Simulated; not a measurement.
# N₂ on a two-dimensional sheet of HfS₂ of the 1T type: a line through an energy map, part 3 of 3

How does the energy of N₂ on a two-dimensional sheet of HfS₂ of the 1T type (12 atoms of substrate and one adsorbate in a 2 × 2 cell) vary with height of the N2 axis above the plane of S5, at distance N13-N14 = 1.100 Å?

DFT PBE+D3(BJ), scalar-relativistic, plane waves, PAW.

### 8 The run at (1.100 Å, 3.60 Å)

File input.yaml:

```yaml
crystal:
  lattice:
    - [7.2368771685, -1.0e-10, 0.0]
    - [-3.6184385842, 6.2673194721, 0.0]
    - [0.0, 0.0, 20.9110906671]
  atoms:
    - { symbol: Hf, position: [0.0, 0.0, 0.2608924336] }
    - { symbol: Hf, position: [0.0, 0.5, 0.2608924336] }
    - { symbol: Hf, position: [0.5, 0.0, 0.2608924336] }
    - { symbol: Hf, position: [0.5, 0.5, 0.2608924336] }
    - { symbol: S, position: [0.1666666667, 0.3333333333, 0.3304988141] }
    - { symbol: S, position: [0.1666666667, 0.8333333333, 0.3304988141] }
    - { symbol: S, position: [0.6666666667, 0.3333333333, 0.3304988141] }
    - { symbol: S, position: [0.6666666667, 0.8333333333, 0.3304988141] }
    - { symbol: S, position: [0.3333333333, 0.1666666667, 0.1912860531] }
    - { symbol: S, position: [0.3333333333, 0.6666666667, 0.1912860531] }
    - { symbol: S, position: [0.8333333333, 0.1666666667, 0.1912860531] }
    - { symbol: S, position: [0.8333333333, 0.6666666667, 0.1912860531] }
    - { symbol: "N", position: [0.2573337016, 0.6666666667, 0.5026562619] }
    - { symbol: "N", position: [0.4093329651, 0.6666666667, 0.5026562619] }
basis:
  ecutwfc: 420
kpoints:
  mp_grid: { grid: [6, 6, 1] }
hamiltonian:
  xc: pbe
  pseudopotentials: { kind: paw, paw: { folder: soft_1 } }
  dispersion: d3bj
scf:
  occupations: { method: gaussian, width: 0.05 }
output:
  forces: true
  eigenvalues: true
efield:
  axis: 3
  dipole_correction: true
  ramp_width: 0.04
```

The run is started by

```sh
> dft run input.yaml --threads 2 --pin off --max-ram 6144MiB --backend cpu --events-out ev --progress --plain --runs-dir out
```

Log:

```text
Warning: RAYON_NUM_THREADS=2 ignored (pool sized by the plan → 2); use --threads N
Engine: dft, aarch64-unknown-linux-gnu
Pseudopotentials: kind: paw
Pseudopotential: Hf, paw, valence charge 26, recommended cutoff 420 eV (normal), <dir>
Pseudopotential: S, paw, valence charge 6, recommended cutoff 420 eV (normal), <dir>
Pseudopotential: N, paw, valence charge 5, recommended cutoff 420 eV (normal), <dir>
Functional definition: PBE
  parameter kappa = 0.804
  parameter beta = 0.06672455060314922
  exchange = pbe_x(kappa = kappa, mu = beta*pi^2/3)
  correlation = pbe_c(beta = beta)
Crystal: 14 atoms, lattice volume = 948.440 Å³
Basis set: ecut = 420 eV, 18441 PW (Γ), exchange–correlation on 100×100×288 points (8 copies of the dense FFT grid, shifted against one another)
Bands: 98, of which v1, the nominal top of the filled ones, is band 81 counted from 1 (80 counted from 0)
Symmetry: 2 space group operations
Space group: Cm (ITA 8), of the structure as read, at distance tolerance 9.8e-5 Å
k-points: 13 of 36 (time reversal used)
Non-local potential: Hf, projectors of the file, l = 0: 3, l = 1: 2, l = 2: 2, l = 3: 3
Non-local potential: S, projectors of the file, l = 0: 2, l = 1: 2, l = 2: 1
Non-local potential: N, projectors of the file, l = 0: 2, l = 1: 2, l = 2: 1
PAW form: soft (Blöchl's): semilocal exchange-correlation on the pseudo side does not see the compensation charge
PAW one-centre angular grid: Hf, 590 points (default); XC on 64 Gauss nodes
PAW one-centre angular grid: S, 110 points (default); XC on 64 Gauss nodes
PAW one-centre angular grid: N, 110 points (default); XC on 64 Gauss nodes
Initial wavefunctions: pseudopotential atomic-orbital guess
Functional: x = pbe(κ = 0.804, μ = 0.2195149727645171), c = pbe(β = 0.06672455060314922)
SCF iter   1: F=—  HF=-70899.435408 eV  |F-HF|=—  |Δ(HF+E_count)|=         —  Δρ=3.49e-2  dr2=1.43e1  ethr=3.10e-3  p=-0.000 e·Å  D=-7.39e-7 V/Å  ΔV_dip=0.00 eV  dr2_dipole=3.34e-6  V_vac-E_F(+/−)=6.75/6.75 eV  ⟨swp⟩=7.9  Hψ=5834  notcnv=0  defer=13
efield: sawtooth ramp at fractional position 0.8270 (placed from the atoms, in the widest stretch of the axis that holds none; the zero of the levels goes with the place), width 0.0400; the density the first Hamiltonian is built on has a dipole p = -0.000 e·Å; the dipole correction subtracts the counter field D = -7.39e-7 V/Å, which shifts the + side's vacuum level by +0.00 eV against the − side's; the planar-averaged density in the ramp window peaks in size at 3.5e-6 e/Å³
preconditioner: auto → Resta (q_TF=auto, 2.032 Å⁻¹)  ε∞=2.5  [insulator: Δε(μ)=2.163 eV  Ē_g=11.288 eV  σ=0.050 eV  W_gap=1.00  n_scr=138 (ndim 8)  ℏωp=13.6 eV  f_vac=0.652  D(μ)=0.00/eV (n_scr^D=0)  ε∞_Penn≈2.5  vacuum switching on, ρ_ref=9.2e-3 e/Å³]
SCF iter   2: F=—  HF=-70895.376717 eV  |F-HF|=—  |Δ(HF+E_count)|=    4.06e0  Δρ=1.39e-2  dr2=1.61e0  ethr=3.10e-3  p=0.002 e·Å  D=4.52e-4 V/Å  ΔV_dip=-0.01 eV  dr2_dipole=9.12e-6  V_vac-E_F(+/−)=6.37/6.38 eV  ⟨swp⟩=3.0  Hψ=2446  notcnv=0  defer=155
SCF iter   3: F=—  HF=-70895.081754 eV  |F-HF|=—  |Δ(HF+E_count)|=   2.95e-1  Δρ=6.64e-3  dr2=3.04e-1  ethr=9.92e-4  p=0.001 e·Å  D=2.02e-4 V/Å  ΔV_dip=-0.00 eV  dr2_dipole=1.52e-6  V_vac-E_F(+/−)=5.91/5.91 eV  ⟨swp⟩=3.0  Hψ=2437  notcnv=0  defer=155
SCF iter   4: F=—  HF=-70895.053726 eV  |F-HF|=—  |Δ(HF+E_count)|=   2.80e-2  Δρ=2.48e-3  dr2=3.38e-2  ethr=1.88e-4  p=0.003 e·Å  D=5.86e-4 V/Å  ΔV_dip=-0.01 eV  dr2_dipole=9.35e-6  V_vac-E_F(+/−)=5.82/5.83 eV  ⟨swp⟩=3.0  Hψ=2219  notcnv=0  defer=155
SCF iter   5: F=—  HF=-70895.057321 eV  |F-HF|=—  |Δ(HF+E_count)|=   3.59e-3  Δρ=3.65e-4  dr2=1.37e-3  ethr=2.08e-5  p=-0.000 e·Å  D=-5.71e-5 V/Å  ΔV_dip=0.00 eV  dr2_dipole=3.94e-5  V_vac-E_F(+/−)=5.76/5.76 eV  ⟨swp⟩=2.0  Hψ=1881  notcnv=0  defer=155
SCF iter   6: F=—  HF=-70895.056194 eV  |F-HF|=—  |Δ(HF+E_count)|=   1.13e-3  Δρ=1.69e-4  dr2=2.81e-4  ethr=8.46e-7  p=0.004 e·Å  D=6.99e-4 V/Å  ΔV_dip=-0.01 eV  dr2_dipole=2.72e-5  V_vac-E_F(+/−)=5.73/5.74 eV  ⟨swp⟩=2.0  Hψ=2332  notcnv=0  defer=155
SCF iter   7: F=—  HF=-70895.056293 eV  |F-HF|=—  |Δ(HF+E_count)|=   9.95e-5  Δρ=8.97e-5  dr2=3.61e-4  ethr=1.74e-7  p=-0.001 e·Å  D=-2.42e-4 V/Å  ΔV_dip=0.01 eV  dr2_dipole=8.00e-5  V_vac-E_F(+/−)=5.74/5.73 eV  ⟨swp⟩=2.3  Hψ=2148  notcnv=0  defer=155
SCF iter   8: F=—  HF=-70895.056252 eV  |F-HF|=—  |Δ(HF+E_count)|=   4.09e-5  Δρ=3.69e-5  dr2=1.10e-5  ethr=1.74e-7  p=0.002 e·Å  D=4.01e-4 V/Å  ΔV_dip=-0.01 eV  dr2_dipole=5.13e-7  V_vac-E_F(+/−)=5.73/5.74 eV  ⟨swp⟩=2.0  Hψ=1406  notcnv=0  defer=155
SCF iter   9: F=—  HF=-70895.056131 eV  |F-HF|=—  |Δ(HF+E_count)|=   1.21e-4  Δρ=8.88e-6  dr2=9.03e-7  ethr=6.77e-9  p=0.002 e·Å  D=3.54e-4 V/Å  ΔV_dip=-0.01 eV  dr2_dipole=8.28e-9  V_vac-E_F(+/−)=5.73/5.73 eV  ⟨swp⟩=2.0  Hψ=2133  notcnv=0  defer=155
SCF iter  10: F=-70895.056131 eV  HF=-70895.056131 eV  |F-HF|=6.30e-8  |Δ(HF+E_count)|=   1.78e-7  Δρ=1.89e-6  dr2=5.10e-8  ethr=6.17e-11  p=0.002 e·Å  D=3.49e-4 V/Å  ΔV_dip=-0.01 eV  dr2_dipole=2.83e-10  V_vac-E_F(+/−)=5.73/5.73 eV  ⟨swp⟩=15.9  Hψ=8375  notcnv=0
SCF 1 converged in 10 iterations: F = -70895.056131 eV  dr2 = 5.10e-8
SCF converged after 10 iterations
Free energy (F): -70895.056131 eV
Harris-Foulkes:  -70895.056131 eV  (|F-HF|=6.30e-8)
Internal energy: -70895.056131 eV  (E = F + TS)
E sigma→0 (E₀):  -70895.056131 eV
Fermi energy:    -1.375702 eV
Dipole field:    D = 0.000339 V/Å  (p = 0.001777 e·Å, saw-weighted, corrected)
Work function:   Φ+ = 5.7261 eV   Φ− = 5.7332 eV
Levels:          The Fermi level and band energies are counted from a zero that moves with the ramp; work functions are not
--- Per-component energies (eV) ---
  E_band       = -2603.309734
  E_kinetic    = 2709.619926
  E_local      = -143930.574065  (includes V_loc(G=0)·N_el)
  E_nonlocal   = 594.721265
  E_hartree    = 70099.860745
  E_xc         = -1888.559633
  E_vxc        = -1820.446687  (∫ρ·V_xc dr)
  E_paw        = -35915.564138  (= ΣΔE_a)
  E_vpaw       = -356.443107  (= ΣTr[D̂ρ^β])
  E_aug_tail   = 0.001966  (compensation charges beyond the density's cutoff)
  E_efield     = 0.000000  (sawtooth field / dipole correction)
  E_vefield    = 0.081717  (∫n·V_field dr)
  E_ewald      = 37438.281727
  E_disp       = -2.843923  (pairwise vdW)
  E_smearing   = -0.000000  (= −TS)
  E_closure    = -0.000000  (closes the sum)
  Σ components = -70895.056131   (vs F -70895.056131, Δ=0.00e0)
--- Forces (eV/Å), atoms counted from 1 ---
  atom   1  Hf    -0.00000000    -0.00394274     0.00322128
  atom   2  Hf    -0.00360092     0.00180913     0.00571994
  atom   3  Hf    -0.00000000    -0.00117177     0.00865096
  atom   4  Hf     0.00360092     0.00180913     0.00571994
  atom   5  S      0.00000000     0.00186164     0.01139746
  atom   6  S      0.00116670    -0.00071303     0.00649928
  atom   7  S      0.00000000     0.00050840     0.00322349
  atom   8  S     -0.00116670    -0.00071303     0.00649928
  atom   9  S     -0.00202058     0.00107390     0.00051519
  atom  10  S     -0.00000000    -0.00131983     0.00154747
  atom  11  S      0.00202058     0.00107390     0.00051519
  atom  12  S      0.00000000     0.00064007     0.00282378
  atom  13  N     -0.30950484    -0.00045774    -0.02812903
  atom  14  N      0.30950484    -0.00045774    -0.02812903
  max |Σ_I F_I| component: 7.52e-5 eV/Å
--- Band table (eV; the first three rows and the last of 13) ---
  k-point 0: bands = ["-63.9370", "-63.9309", "-63.9303", "-63.9293", "-32.6763", "-32.6755", "-32.6752", "-32.5877", "-32.5485", "-32.5479", "-32.5471", "-32.5220", "-32.5218", "-32.5215", "-32.4764", "-32.4764", "-23.8208", "-14.8642", "-14.0566", "-13.9900", "-13.9895", "-13.9892", "-13.8690", "-13.8586", "-13.8581", "-13.8572", "-13.8535", "-13.8532", "-13.8530", "-13.8527", "-13.8524", "-13.8523", "-13.8475", "-13.8475", "-13.8410", "-13.8409", "-13.8406", "-13.8395", "-13.8394", "-13.8333", "-13.8330", "-13.8327", "-13.8315", "-13.8311", "-13.8304", "-13.8282", "-13.7387", "-13.7371", "-13.7360", "-13.2590", "-13.0790", "-13.0775", "-13.0766", "-9.1220", "-7.2547", "-7.2415", "-6.7683", "-6.7676", "-6.7667", "-6.1184", "-5.8756", "-5.0389", "-5.0386", "-5.0384", "-4.5988", "-4.5987", "-4.4101", "-4.4101", "-4.4096", "-4.3273", "-4.3247", "-4.3227", "-3.3042", "-3.3030", "-3.2999", "-3.0332", "-3.0332", "-3.0326", "-2.8991", "-1.9803", "-1.9802", "-0.7710", "-0.7706", "-0.7685", "0.0770", "0.0770", "0.7846", "2.1799", "2.1807", "2.1812", "2.2661", "2.2708", "2.2717", "2.3681", "2.3789", "3.3603", "3.7082", "3.7088"]
  k-point 1: bands = ["-63.9366", "-63.9312", "-63.9303", "-63.9294", "-32.6684", "-32.6680", "-32.6626", "-32.5851", "-32.5507", "-32.5480", "-32.5476", "-32.5295", "-32.5294", "-32.5187", "-32.4900", "-32.4794", "-23.8208", "-14.7870", "-14.0493", "-14.0031", "-13.9886", "-13.9884", "-13.8860", "-13.8733", "-13.8733", "-13.8682", "-13.8591", "-13.8581", "-13.8574", "-13.8530", "-13.8529", "-13.8520", "-13.8519", "-13.8511", "-13.8508", "-13.8465", "-13.8437", "-13.8412", "-13.8412", "-13.8405", "-13.8398", "-13.8397", "-13.8339", "-13.8318", "-13.8315", "-13.8298", "-13.6973", "-13.6644", "-13.6641", "-13.2702", "-13.1679", "-13.1185", "-13.1181", "-9.1220", "-7.2534", "-7.2419", "-6.6305", "-6.6296", "-6.5520", "-6.0356", "-5.8680", "-5.1420", "-5.1393", "-5.1392", "-4.7822", "-4.5565", "-4.3850", "-4.3847", "-4.3838", "-4.3229", "-4.2738", "-4.2734", "-3.3995", "-3.3990", "-3.2759", "-3.2758", "-3.2292", "-3.0409", "-2.7283", "-2.4959", "-2.1832", "-0.7226", "-0.4619", "-0.4613", "0.1008", "0.3313", "0.9432", "2.0078", "2.0139", "2.0634", "2.2134", "2.2260", "2.2283", "2.3743", "2.3877", "3.2601", "3.5978", "3.6671"]
  k-point 2: bands = ["-63.9354", "-63.9322", "-63.9303", "-63.9297", "-32.6500", "-32.6497", "-32.6269", "-32.5779", "-32.5578", "-32.5502", "-32.5502", "-32.5460", "-32.5459", "-32.5270", "-32.5105", "-32.4878", "-23.8208", "-14.5747", "-14.0810", "-14.0281", "-13.9858", "-13.9855", "-13.9535", "-13.9131", "-13.9131", "-13.8662", "-13.8609", "-13.8580", "-13.8576", "-13.8530", "-13.8529", "-13.8502", "-13.8501", "-13.8491", "-13.8475", "-13.8440", "-13.8438", "-13.8432", "-13.8426", "-13.8405", "-13.8400", "-13.8365", "-13.8339", "-13.8319", "-13.8317", "-13.8256", "-13.6984", "-13.5311", "-13.5308", "-13.3162", "-13.3011", "-13.2273", "-13.2269", "-9.1222", "-7.2520", "-7.2427", "-6.2696", "-6.2696", "-6.0234", "-5.9078", "-5.7497", "-5.3076", "-5.3070", "-5.2264", "-5.1050", "-4.5353", "-4.4664", "-4.4661", "-4.4535", "-4.3418", "-4.1751", "-4.1749", "-3.9652", "-3.9647", "-3.5042", "-3.2484", "-3.2482", "-3.0234", "-2.8991", "-2.5677", "-2.5004", "-0.5832", "-0.0661", "0.1484", "0.1493", "0.8530", "1.3098", "1.5436", "1.5477", "1.7704", "1.9946", "2.1878", "2.1907", "2.3836", "2.3971", "2.9086", "3.4818", "3.4842"]
  k-point 12: bands = ["-63.9345", "-63.9325", "-63.9314", "-63.9293", "-32.6391", "-32.6260", "-32.6042", "-32.5813", "-32.5719", "-32.5615", "-32.5562", "-32.5549", "-32.5444", "-32.5330", "-32.5110", "-32.4974", "-23.8208", "-14.3939", "-14.1474", "-14.0365", "-14.0080", "-13.9722", "-13.9604", "-13.9450", "-13.9212", "-13.8646", "-13.8617", "-13.8597", "-13.8568", "-13.8544", "-13.8508", "-13.8495", "-13.8483", "-13.8468", "-13.8457", "-13.8454", "-13.8445", "-13.8429", "-13.8416", "-13.8412", "-13.8402", "-13.8375", "-13.8372", "-13.8341", "-13.8313", "-13.7988", "-13.7143", "-13.5637", "-13.3975", "-13.3708", "-13.3532", "-13.3284", "-13.2284", "-9.1236", "-7.2514", "-7.2421", "-6.0630", "-5.8977", "-5.8351", "-5.7000", "-5.5719", "-5.3995", "-5.3740", "-5.2616", "-5.2573", "-4.9525", "-4.6521", "-4.5461", "-4.4933", "-4.2715", "-4.2702", "-4.0930", "-3.9576", "-3.9515", "-3.8468", "-3.5231", "-3.2630", "-3.0064", "-2.9070", "-2.6934", "-2.4700", "-0.1867", "0.0831", "0.2842", "0.6279", "0.7998", "1.0620", "1.2466", "1.4887", "1.7099", "1.9552", "2.0802", "2.2846", "2.3611", "2.3881", "3.0411", "3.1739", "3.2641"]
```

It took 2.4 min on 2 threads of Arm Neoverse N1, shared host; peak memory 1.7 GiB.

From the log: gap on the mesh 1.21 eV; ionisation potential 6.33 eV; electron affinity 5.12 eV.

### 9 The line in numbers

What follows sums up all 3 parts.

```
height of the N2 axis above the plane of S5 (Å)  step  energy (eV)  slope (eV per Å)  band gap on the k-mesh (eV)  dipole moment (e·Å)
                                           0.80     3          7.8              −8.0                         0.00                0.127
                                           1.12     4          5.0              −8.4                         0.21                0.088
                                           1.44     –          2.8              −5.8                         0.82                0.058
                                           1.76     –          1.3              −3.4                         1.11                0.037
                                           2.08     5          0.5              −1.6                         1.17                0.025
                                           2.60     6         0.07              −0.4                         1.20                0.013
                                           3.00     7          0.0              −0.1                         1.21                0.007
                                           3.60     8        0.012               0.1                         1.21                0.002
```

Energies count from the lowest point of the line. Rows without a step come from runs not printed here or follow by symmetry. Slopes come from the forces (and the stress, where the cell changes), not from differences of energies.

What this shows: Along the line the energy is lowest at 3.00 Å. A fit to energies and slopes at the lowest point and its two neighbours puts the minimum at 3.155 Å, with a curvature of about 0.26 eV per Å². The highest point computed, at 0.80 Å, lies 7.8 eV above the lowest. The gap on the mesh reads zero on part of the line; semilocal functionals close small gaps early. This is one cut through a surface in two coordinates; it holds the lowest point sampled, which need not be a minimum. The gap on the mesh closes on part of the grid. The runs have no spin polarisation; an open-shell atom or a torn bond's fragment regains its moment more than about 2.3 Å from its partners, so points where that holds lie too high, by up to some tenths of an eV; an intact closed-shell molecule is not affected. Spin-orbit coupling is left out, which matters for the bands of Hf.
